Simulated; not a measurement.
# HgCl₂+ (doublet): energies up the ladder

The task, for HgCl₂+ (doublet): energies up the ladder. Charge +1. Spin multiplicity 2.

Method: the levels named in each step.

### 1 Starting point

Bond lengths: Cl1–Hg2 2.301 Å, Hg2–Cl3 2.301 Å. Angles: Cl1–Hg2–Cl3 180.0°.

As a file:

```xyz
3

Cl    0.0000    0.0000   -2.3014
Hg    0.0000    0.0000    0.0000
Cl    0.0000    0.0000    2.3014
```

### 2 A rough first relaxation, PBE-D4/def2-SVP

Input file input.yaml:

```yaml
crystal:
  periodic: [false, false, false]
  atoms:
    - { symbol: Cl, position_ang: [0.0, 0.0, -2.30144] }
    - { symbol: Hg, position_ang: [0.0, 0.0, 3.0e-05] }
    - { symbol: Cl, position_ang: [0.0, 0.0, 2.30141] }
magnetization:
  spin_polarized: true
  initial_magnetization: 1
total_charge: 1
basis:
  gaussian: { orbitals: def2-SVP }
hamiltonian:
  xc: pbe
  dispersion: d4
relax:
  f_tol: 0.03
  max_steps: 200
```

The run is started by

```console
$ dft run input.yaml --threads 4 --pin off --max-ram 10240MiB --backend cpu --events-out ev --progress --plain --runs-dir out
```

Output (excerpt; [...] marks lines left out):

```text
Warning: RAYON_NUM_THREADS=4 ignored (pool sized by the plan → 4); use --threads N
[...]
Functional definition: PBE
[...]
703 factors; their error is unknown
[...]
mean field -29195.74703805 eV, -1072.9239140602 hartree, gradient 2.4e-5 eV, S^2 0.751626; 11 other end points of the search recorded, 0 dependent functions left out
[...]
reference -29195.74706755 eV, -1072.9239151442 hartree; 27, 26 occupied and 41, 42 virtual orbitals, 703 factors
relax step   1: F+E_penalty+E_count = -29195.81727518 eV  Δ(F+E_penalty+E_count) = +0.000e0 eV  max|allowed force component| = 1.645e-1 eV/Å  Δτ_max = 0.0000 Å  (345 SCF iters, accepted)
[...]
relax step   2: F+E_penalty+E_count = -29195.81950277 eV  Δ(F+E_penalty+E_count) = -2.228e-3 eV  max|allowed force component| = 1.785e-2 eV/Å  Δτ_max = 0.0124 Å  (31 SCF iters, accepted)
703 factors; their error is unknown
[...]
mean field -29195.74949183 eV, -1072.9240042352 hartree, gradient 1.9e-5 eV, S^2 0.751634; 12 other end points of the search recorded, 0 dependent functions left out
[...]
reference -29195.74952135 eV, -1072.9240053197 hartree; 27, 26 occupied and 41, 42 virtual orbitals, 703 factors
Total energy: -29195.81953228 eV, -1072.9265781741 hartree
Atom 0 at    -0.000000    -0.000000    -2.313788 Å, force    -0.000000    -0.000000    -0.017718 eV/Å
Atom 1 at     0.000000     0.000000     0.000004 Å, force     0.000000     0.000000    -0.000129 eV/Å
Atom 2 at    -0.000000    -0.000000     2.313785 Å, force    -0.000000    -0.000000     0.017847 eV/Å
Dipole moment:     0.000000    -0.000000    -0.000004 e Å
```

It took 19 s on 4 threads of Intel Xeon at 2.50GHz (Skylake/Cascade Lake), shared host; peak memory 0.18 GiB.

Relaxation path:

| step | E - E(step 1) (eV) | largest force component (eV/Å) |
| --- | --- | --- |
| 1 | 0.0000 | 0.1645 |
| 2 | -0.0022 | 0.0178 |

Step 1 is the start.

Before: Bond lengths: Cl1–Hg2 2.301 Å, Hg2–Cl3 2.301 Å. Angles: Cl1–Hg2–Cl3 180.0°.

After: Bond lengths: Cl1–Hg2 2.314 Å, Hg2–Cl3 2.314 Å. Angles: Cl1–Hg2–Cl3 180.0°.

### 3 Relaxation, PBE0-D4/def2-TZVPP

Input file input.yaml:

```yaml
crystal:
  periodic: [false, false, false]
  atoms:
    - { symbol: Cl, position_ang: [0.0, 0.0, -2.31378838] }
    - { symbol: Hg, position_ang: [0.0, 0.0, 3.78e-06] }
    - { symbol: Cl, position_ang: [0.0, 0.0, 2.3137846] }
magnetization:
  spin_polarized: true
  initial_magnetization: 1
total_charge: 1
basis:
  gaussian: { orbitals: def2-TZVPP }
hamiltonian:
  xc: pbe0
  dispersion: d4
relax:
  f_tol: 0.002
  max_steps: 150
```

The run is started by

```console
$ dft run input.yaml --threads 4 --pin off --max-ram 10240MiB --backend cpu --events-out ev --progress --plain --runs-dir out
```

Output (excerpt; [...] marks lines left out):

```text
Warning: RAYON_NUM_THREADS=4 ignored (pool sized by the plan → 4); use --threads N
[...]
Functional definition: PBE0
[...]
1074 factors; their error is unknown
[...]
mean field -29205.28202828 eV, -1073.2743184882 hartree, gradient 1.4e-5 eV, S^2 0.757129; 6 other end points of the search recorded, 0 dependent functions left out
[...]
reference -29205.28205694 eV, -1073.2743195415 hartree; 27, 26 occupied and 116, 117 virtual orbitals, 1074 factors
relax step   1: F+E_penalty+E_count = -29205.34178404 eV  Δ(F+E_penalty+E_count) = +0.000e0 eV  max|allowed force component| = 8.558e-1 eV/Å  Δτ_max = 0.0000 Å  (186 SCF iters, accepted)
[...]
relax step   2: F+E_penalty+E_count = -29205.40427734 eV  Δ(F+E_penalty+E_count) = -6.249e-2 eV  max|allowed force component| = 2.509e-2 eV/Å  Δτ_max = 0.0673 Å  (39 SCF iters, accepted)
[...]
relax step   3: F+E_penalty+E_count = -29205.40432007 eV  Δ(F+E_penalty+E_count) = -4.274e-5 eV  max|allowed force component| = 1.861e-3 eV/Å  Δτ_max = 0.0018 Å  (35 SCF iters, accepted)
1074 factors; their error is unknown
[...]
mean field -29205.34337598 eV, -1073.2765729745 hartree, gradient 2.1e-5 eV, S^2 0.757237; 5 other end points of the search recorded, 0 dependent functions left out
[...]
reference -29205.34340423 eV, -1073.2765740128 hartree; 27, 26 occupied and 116, 117 virtual orbitals, 1074 factors
Total energy: -29205.40434833 eV, -1073.2788136670 hartree
Atom 0 at    -0.000000    -0.000000    -2.244653 Å, force     0.000000     0.000000    -0.001861 eV/Å
Atom 1 at     0.000000     0.000000     0.000000 Å, force    -0.000000    -0.000000     0.000000 eV/Å
Atom 2 at    -0.000000    -0.000000     2.244653 Å, force     0.000000     0.000000     0.001861 eV/Å
Dipole moment:    -0.000000    -0.000000    -0.000000 e Å
```

It took 44 s on 4 threads of Intel Xeon at 2.50GHz (Skylake/Cascade Lake), shared host; peak memory 0.5 GiB.

Relaxation path:

```
step  energy from step 1 (eV)  largest force component (eV/Å)
   1                   0.0000                          0.8558
   2                  -0.0625                          0.0251
   3                  -0.0625                          0.0019
```

Step 1 is the start.

Before: Bond lengths: Cl1–Hg2 2.314 Å, Hg2–Cl3 2.314 Å. Angles: Cl1–Hg2–Cl3 180.0°.

After: Bond lengths: Cl1–Hg2 2.245 Å, Hg2–Cl3 2.245 Å. Angles: Cl1–Hg2–Cl3 180.0°.

### 4 Frequencies, PBE0-D4/def2-TZVPP

Input file input.yaml:

```yaml
crystal:
  periodic: [false, false, false]
  atoms:
    - { symbol: Cl, position_ang: [0.0, 0.0, -2.24465254] }
    - { symbol: Hg, position_ang: [0.0, 0.0, 0.0] }
    - { symbol: Cl, position_ang: [0.0, 0.0, 2.24465254] }
magnetization:
  spin_polarized: true
  initial_magnetization: 1
total_charge: 1
basis:
  gaussian: { orbitals: def2-TZVPP }
hamiltonian:
  xc: pbe0
  dispersion: d4
phonons: {}
```

The run is started by

```console
$ dft run input.yaml --threads 4 --pin off --max-ram 10240MiB --backend cpu --events-out ev --progress --plain --runs-dir out
```

Output (excerpt; [...] marks lines left out):

```text
Warning: RAYON_NUM_THREADS=4 ignored (pool sized by the plan → 4); use --threads N
[...]
[... 1 set-up line as earlier in the session ...]
[...]
1074 factors; their error is unknown
[...]
mean field -29205.34337598 eV, -1073.2765729745 hartree, gradient 3.9e-5 eV, S^2 0.757237; 5 other end points of the search recorded, 0 dependent functions left out
[...]
reference -29205.34340423 eV, -1073.2765740128 hartree; 27, 26 occupied and 116, 117 virtual orbitals, 1074 factors
[...]
1074 factors; their error is unknown
mean field -29205.34337471 eV, -1073.2765729279 hartree, gradient 1.8e-6 eV, S^2 0.757237; 0 other end points of the search recorded, 0 dependent functions left out
[...]
reference -29205.34340297 eV, -1073.2765739662 hartree; 27, 26 occupied and 116, 117 virtual orbitals, 1074 factors
[...]
1074 factors; their error is unknown
[...]
mean field -29205.34329417 eV, -1073.2765699681 hartree, gradient 1.9e-6 eV, S^2 0.757237; 0 other end points of the search recorded, 0 dependent functions left out
[...]
reference -29205.34332243 eV, -1073.2765710064 hartree; 27, 26 occupied and 116, 117 virtual orbitals, 1074 factors
[...]
1074 factors; their error is unknown
[...]
mean field -29205.34329417 eV, -1073.2765699681 hartree, gradient 1.9e-6 eV, S^2 0.757237; 0 other end points of the search recorded, 0 dependent functions left out
[...]
reference -29205.34332243 eV, -1073.2765710064 hartree; 27, 26 occupied and 116, 117 virtual orbitals, 1074 factors
Total energy: -29205.40434833 eV, -1073.2788136670 hartree
Atom 0 at     0.000000     0.000000    -2.244653 Å, force     0.000000     0.000000    -0.001859 eV/Å
Atom 1 at     0.000000     0.000000     0.000000 Å, force    -0.000000    -0.000000     0.000000 eV/Å
Atom 2 at     0.000000     0.000000     2.244653 Å, force     0.000000     0.000000     0.001859 eV/Å
Dipole moment:    -0.000000    -0.000000     0.000000 e Å
Vibrations: 92.09 101.64 336.17 368.67 cm⁻¹, zero-point energy 0.055704 eV
```

Wall time 54 s (4 threads of Intel Xeon at 2.50GHz (Skylake/Cascade Lake), shared host); peak memory 0.52 GiB.

Harmonic frequencies (cm⁻¹; negative: imaginary): 92, 102, 336, 369.

### 5 Single point, PBE-D4/def2-TZVPP

input.yaml, as its differences from that of step 4:

```diff
@@ -13,4 +13,3 @@
 hamiltonian:
-  xc: pbe0
+  xc: pbe
   dispersion: d4
-phonons: {}
```

The run is started by

```console
$ dft run input.yaml --threads 4 --pin off --max-ram 10240MiB --backend cpu --events-out ev --progress --plain --runs-dir out
```

Output:

```text
Warning: RAYON_NUM_THREADS=4 ignored (pool sized by the plan → 4); use --threads N
Engine: dft, x86_64-unknown-linux-gnu
[... 1 set-up line as earlier in the session ...]
  parameter kappa = 0.804
  parameter beta = 0.06672455060314922
  exchange = pbe_x(kappa = kappa, mu = beta*pi^2/3)
  correlation = pbe_c(beta = beta)
982 factors; their error is unknown
mean field evaluation 1: about -29189.7661 eV, gradient 5.1e1 eV
mean field evaluation 2: about -29109.5260 eV, gradient 1.3e2 eV
mean field evaluation 4: about -29204.3377 eV, gradient 9.9e0 eV
mean field evaluation 8: about -29204.7349 eV, gradient 4.3e0 eV
mean field evaluation 16: about -29204.8421 eV, gradient 5.5e-3 eV
mean field evaluation 32: about -29202.2775 eV, gradient 2.8e-2 eV
mean field evaluation 64: about -29202.5124 eV, gradient 1.9e0 eV
mean field -29204.84213618 eV, -1073.2581527516 hartree, gradient 5.6e-6 eV, S^2 0.752416; 9 other end points of the search recorded, 0 dependent functions left out
reference -29204.84217402 eV, -1073.2581541424 hartree; 27, 26 occupied and 116, 117 virtual orbitals, 982 factors
Total energy: -29204.91350141 eV, -1073.2607753753 hartree
```

It took 12 s on 4 threads of Intel Xeon at 2.50GHz (Skylake/Cascade Lake), shared host; peak memory 0.36 GiB.

### 6 Single point, r2SCAN-D4/def2-TZVPP

input.yaml, as its differences from that of step 5:

```diff
@@ -13,3 +13,3 @@
 hamiltonian:
-  xc: pbe
+  xc: r2scan
   dispersion: d4
```

The run is started by

```console
$ dft run input.yaml --threads 4 --pin off --max-ram 10240MiB --backend cpu --events-out ev --progress --plain --runs-dir out
```

Output:

```text
Warning: RAYON_NUM_THREADS=4 ignored (pool sized by the plan → 4); use --threads N
[... 1 set-up line as earlier in the session ...]
Functional definition: r2SCAN
  parameter k0 = 0.174
  parameter k1 = 0.065
  parameter a1 = 4.9479
  exchange = r2scan_x(k0 = k0, k1 = k1, a1 = a1)
  correlation = r2scan_c
982 factors; their error is unknown
mean field evaluation 1: about -29201.0781 eV, gradient 4.7e1 eV
mean field evaluation 2: about -29148.1957 eV, gradient 1.1e2 eV
mean field evaluation 4: about -29213.8478 eV, gradient 6.8e0 eV
mean field evaluation 8: about -29214.0951 eV, gradient 5.1e-1 eV
mean field evaluation 16: about -29214.0766 eV, gradient 9.9e-5 eV
mean field evaluation 32: about -29214.0763 eV, gradient 1.7e-1 eV
mean field evaluation 64: about -29213.3952 eV, gradient 2.0e0 eV
mean field -29214.07656612 eV, -1073.5975117925 hartree, gradient 2.5e-5 eV, S^2 0.754649; 8 other end points of the search recorded, 0 dependent functions left out
reference -29214.07657755 eV, -1073.5975122126 hartree; 27, 26 occupied and 116, 117 virtual orbitals, 982 factors
Total energy: -29214.09174259 eV, -1073.5980695176 hartree
```

Run time: 23 s. Hardware: 4 threads of Intel Xeon at 2.50GHz (Skylake/Cascade Lake), shared host; peak memory 0.39 GiB.

### 7 Single point, B3LYP-D4/def2-TZVPP

input.yaml, as its differences from that of step 6:

```diff
@@ -13,3 +13,3 @@
 hamiltonian:
-  xc: r2scan
+  xc: { name: B3LYP }
   dispersion: d4
```

The run is started by

```console
$ dft run input.yaml --threads 4 --pin off --max-ram 10240MiB --backend cpu --events-out ev --progress --plain --runs-dir out
```

Output:

```text
Warning: RAYON_NUM_THREADS=4 ignored (pool sized by the plan → 4); use --threads N
[... 1 set-up line as earlier in the session ...]
Functional definition: B3LYP
  parameter a0 = 0.2
  parameter ax = 0.72
  parameter ac = 0.81
  exchange = (1 - a0 - ax)*slater_x + ax*b88_x + a0*exact_x
  correlation = (1 - ac)*vwn_rpa_c + ac*lyp_c
1025 factors; their error is unknown
mean field evaluation 1: about -29203.6925 eV, gradient 4.5e1 eV
mean field evaluation 2: about -29169.5391 eV, gradient 9.9e1 eV
mean field evaluation 4: about -29215.7342 eV, gradient 4.6e0 eV
mean field evaluation 8: about -29215.9242 eV, gradient 1.1e-1 eV
mean field evaluation 16: about -29215.9243 eV, gradient 3.3e-5 eV
mean field evaluation 32: about -29213.6847 eV, gradient 1.7e0 eV
mean field -29215.92425457 eV, -1073.6654130907 hartree, gradient 3.2e-5 eV, S^2 0.755905; 5 other end points of the search recorded, 0 dependent functions left out
reference -29215.92449216 eV, -1073.6654218220 hartree; 27, 26 occupied and 116, 117 virtual orbitals, 1025 factors
Total energy: -29216.04299196 eV, -1073.6697766094 hartree
```

It took 13 s on 4 threads of Intel Xeon at 2.50GHz (Skylake/Cascade Lake), shared host; peak memory 0.51 GiB.

### 8 Single point, wB97M-V/def2-TZVPP

input.yaml, as its differences from that of step 7:

```diff
@@ -13,3 +13,2 @@
 hamiltonian:
-  xc: { name: B3LYP }
-  dispersion: d4
+  xc: { name: wB97M-V }
```

The run is started by

```console
$ dft run input.yaml --threads 4 --pin off --max-ram 10240MiB --backend cpu --events-out ev --progress --plain --runs-dir out
```

Output (excerpt; [...] marks lines left out):

```text
Warning: RAYON_NUM_THREADS=4 ignored (pool sized by the plan → 4); use --threads N
[...]
Functional definition: wB97M-V
[...]
  gx(w, u) = 1 - cx + cx01*u + cx10*w
  gss(w, u) = css00 + css04*u^4 + css10*w + css20*w^2 + css43*w^4*u^3
  gos(w, u) = cos00 + cos10*w + (cos20 + cos21*u)*w^2 + (cos60 + cos61*u)*w^6
[...]
      + integral(e_c_pw_mod_opposite_spin*gos(b97_w_opposite, b97_u_opposite)) + vv10(b, c)
1014 factors; their error is unknown
147 factors; integrals over basis functions are off by at most 5.4e-5 eV
[...]
mean field -29209.70795274 eV, -1073.4369682119 hartree, gradient 6.0e-6 eV, S^2 0.760441; 3 other end points of the search recorded, 0 dependent functions left out
reference -29209.70799758 eV, -1073.4369698597 hartree; 27, 26 occupied and 116, 117 virtual orbitals, 1014 factors
Total energy: -29209.70799758 eV, -1073.4369698597 hartree
```

It took 32 s on 4 threads of Intel Xeon at 2.50GHz (Skylake/Cascade Lake), shared host; peak memory 0.83 GiB.

### 9 Single point, B2PLYP/def2-TZVPP

input.yaml, as its differences from that of step 8:

```diff
@@ -13,2 +13,2 @@
 hamiltonian:
-  xc: { name: wB97M-V }
+  xc: { name: B2PLYP }
```

The run is started by

```console
$ dft run input.yaml --threads 4 --pin off --max-ram 10240MiB --backend cpu --events-out ev --progress --plain --runs-dir out
```

Output (excerpt; [...] marks lines left out):

```text
Warning: RAYON_NUM_THREADS=4 ignored (pool sized by the plan → 4); use --threads N
[...]
Functional definition: B2PLYP
[...]
914 factors; integrals over basis functions are off by at most 8.0e-4 eV
[...]
mean field -29194.00510331 eV, -1072.8598991393 hartree, gradient 1.2e-6 eV, S^2 0.762477; 8 other end points of the search recorded, 0 dependent functions left out
10 core orbitals not correlated: weight in the atoms' cores, before any rotation towards them, 1.000 or more for the frozen orbitals, at most 0.000 for the correlated occupied ones
reference -29194.00525418 eV, -1072.8599046837 hartree; 17, 16 occupied and 116, 117 virtual orbitals, 914 factors
second order -32.38980457 eV of doubles, -0.00000000 eV of singles
Total energy: -29202.75050142 eV, -1073.1812865918 hartree
```

Wall time 25 s (4 threads of Intel Xeon at 2.50GHz (Skylake/Cascade Lake), shared host); peak memory 0.45 GiB.

### 10 Single point, LDA/def2-TZVPP

input.yaml, as its differences from that of step 9:

```diff
@@ -13,2 +13,2 @@
 hamiltonian:
-  xc: { name: B2PLYP }
+  xc: lda
```

The run is started by

```console
$ dft run input.yaml --threads 4 --pin off --max-ram 10240MiB --backend cpu --events-out ev --progress --plain --runs-dir out
```

Output:

```text
Warning: RAYON_NUM_THREADS=4 ignored (pool sized by the plan → 4); use --threads N
[... 1 set-up line as earlier in the session ...]
Functional definition: SPW92
  exchange = slater_x
  correlation = pw_c
982 factors; their error is unknown
mean field evaluation 1: about -29110.9290 eV, gradient 5.4e1 eV
mean field evaluation 2: about -29020.8530 eV, gradient 1.4e2 eV
mean field evaluation 4: about -29126.6476 eV, gradient 1.0e1 eV
mean field evaluation 8: about -29127.0783 eV, gradient 4.3e0 eV
mean field evaluation 16: about -29127.1752 eV, gradient 2.5e-4 eV
mean field evaluation 32: about -29127.1757 eV, gradient 8.0e-2 eV
mean field evaluation 64: about -29125.1875 eV, gradient 5.4e0 eV
mean field -29127.17524005 eV, -1070.4039469635 hartree, gradient 1.8e-5 eV, S^2 0.751473; 9 other end points of the search recorded, 0 dependent functions left out
reference -29127.17527473 eV, -1070.4039482379 hartree; 27, 26 occupied and 116, 117 virtual orbitals, 982 factors
Total energy: -29127.17527473 eV, -1070.4039482379 hartree
```

It took 6.3 s on 4 threads of Intel Xeon at 2.50GHz (Skylake/Cascade Lake), shared host; peak memory 0.34 GiB.

### 11 Single point, PBE0-D4/def2-SVP

input.yaml, as its differences from that of step 10:

```diff
@@ -11,4 +11,5 @@
 basis:
-  gaussian: { orbitals: def2-TZVPP }
+  gaussian: { orbitals: def2-SVP }
 hamiltonian:
-  xc: lda
+  xc: pbe0
+  dispersion: d4
```

The run is started by

```console
$ dft run input.yaml --threads 4 --pin off --max-ram 10240MiB --backend cpu --events-out ev --progress --plain --runs-dir out
```

Output:

```text
Warning: RAYON_NUM_THREADS=4 ignored (pool sized by the plan → 4); use --threads N
[... 2 set-up lines as earlier in the session ...]
  parameter a = 0.25
[... 2 set-up lines as earlier in the session ...]
  exchange = (1 - a)*pbe_x(kappa = kappa, mu = beta*pi^2/3) + a*exact_x
[... 1 set-up line as earlier in the session ...]
642 factors; integrals over basis functions are off by at most 6.1e-4 eV
mean field evaluation 1: about -29191.7408 eV, gradient 2.8e1 eV
mean field evaluation 2: about -29188.5214 eV, gradient 3.9e1 eV
mean field evaluation 4: about -29196.0718 eV, gradient 9.0e-1 eV
mean field evaluation 8: about -29196.2359 eV, gradient 4.4e-2 eV
mean field evaluation 16: about -29196.2359 eV, gradient 6.7e-5 eV
mean field -29196.23589960 eV, -1072.9418793907 hartree, gradient 1.0e-5 eV, S^2 0.755136; 2 other end points of the search recorded, 0 dependent functions left out
reference -29196.23592178 eV, -1072.9418802058 hartree; 27, 26 occupied and 41, 42 virtual orbitals, 642 factors
Total energy: -29196.29686587 eV, -1072.9441198599 hartree
```

It took 2.8 s on 4 threads of Intel Xeon at 2.50GHz (Skylake/Cascade Lake), shared host; peak memory 0.18 GiB.

### 12 Single point, PBE-D4/def2-SVP

input.yaml, as its differences from that of step 11:

```diff
@@ -13,3 +13,3 @@
 hamiltonian:
-  xc: pbe0
+  xc: pbe
   dispersion: d4
```

The run is started by

```console
$ dft run input.yaml --threads 4 --pin off --max-ram 10240MiB --backend cpu --events-out ev --progress --plain --runs-dir out
```

Output (excerpt; [...] marks lines left out):

```text
Warning: RAYON_NUM_THREADS=4 ignored (pool sized by the plan → 4); use --threads N
[...]
[... 1 set-up line as earlier in the session ...]
[...]
703 factors; their error is unknown
[...]
mean field -29195.68410179 eV, -1072.9216011954 hartree, gradient 2.1e-5 eV, S^2 0.751595; 13 other end points of the search recorded, 0 dependent functions left out
reference -29195.68413123 eV, -1072.9216022774 hartree; 27, 26 occupied and 41, 42 virtual orbitals, 703 factors
Total energy: -29195.75545862 eV, -1072.9242235103 hartree
```

Wall time 8.1 s (4 threads of Intel Xeon at 2.50GHz (Skylake/Cascade Lake), shared host); peak memory 0.17 GiB.

### 13 Geometries side by side

```csv
level,Cl1–Hg2 (Å),Hg2–Cl3 (Å),rotational constants (MHz),highest frequency (cm⁻¹),CPU time
PBE0-D4/def2-TZVPP,2.2447,2.2447,1434.2,369,2.6 min
```

Constants are for the commonest isotopes at the equilibrium geometry; times are CPU times of the relaxations.

### 14 Total energies

```csv
level,energy (eV),CPU time
PBE-D4/def2-TZVPP,-29204.9135,39 s
r2SCAN-D4/def2-TZVPP,-29214.0917,82 s
B3LYP-D4/def2-TZVPP,-29216.0430,46 s
wB97M-V/def2-TZVPP,-29209.7080,2 min
B2PLYP/def2-TZVPP,-29202.7505,90 s
LDA/def2-TZVPP,-29127.1753,20 s
PBE0-D4/def2-SVP,-29196.2969,9.1 s
PBE-D4/def2-SVP,-29195.7555,28 s
```

### 15 What came out

```
                         quantity           value
    Cl1–Hg2 at PBE0-D4/def2-TZVPP         2.245 Å
    Hg2–Cl3 at PBE0-D4/def2-TZVPP         2.245 Å
frequencies at PBE0-D4/def2-TZVPP  92 to 369 cm⁻¹
        energy at PBE-D4/def2-SVP   -29195.755 eV
```

In words: No mode is imaginary, so the geometry is a minimum. These totals serve in differences with atoms or fragments at the same level; alone they don't rank the methods. Heavy atoms carry effective core potentials in def2 sets, and spin-orbit coupling is left out.
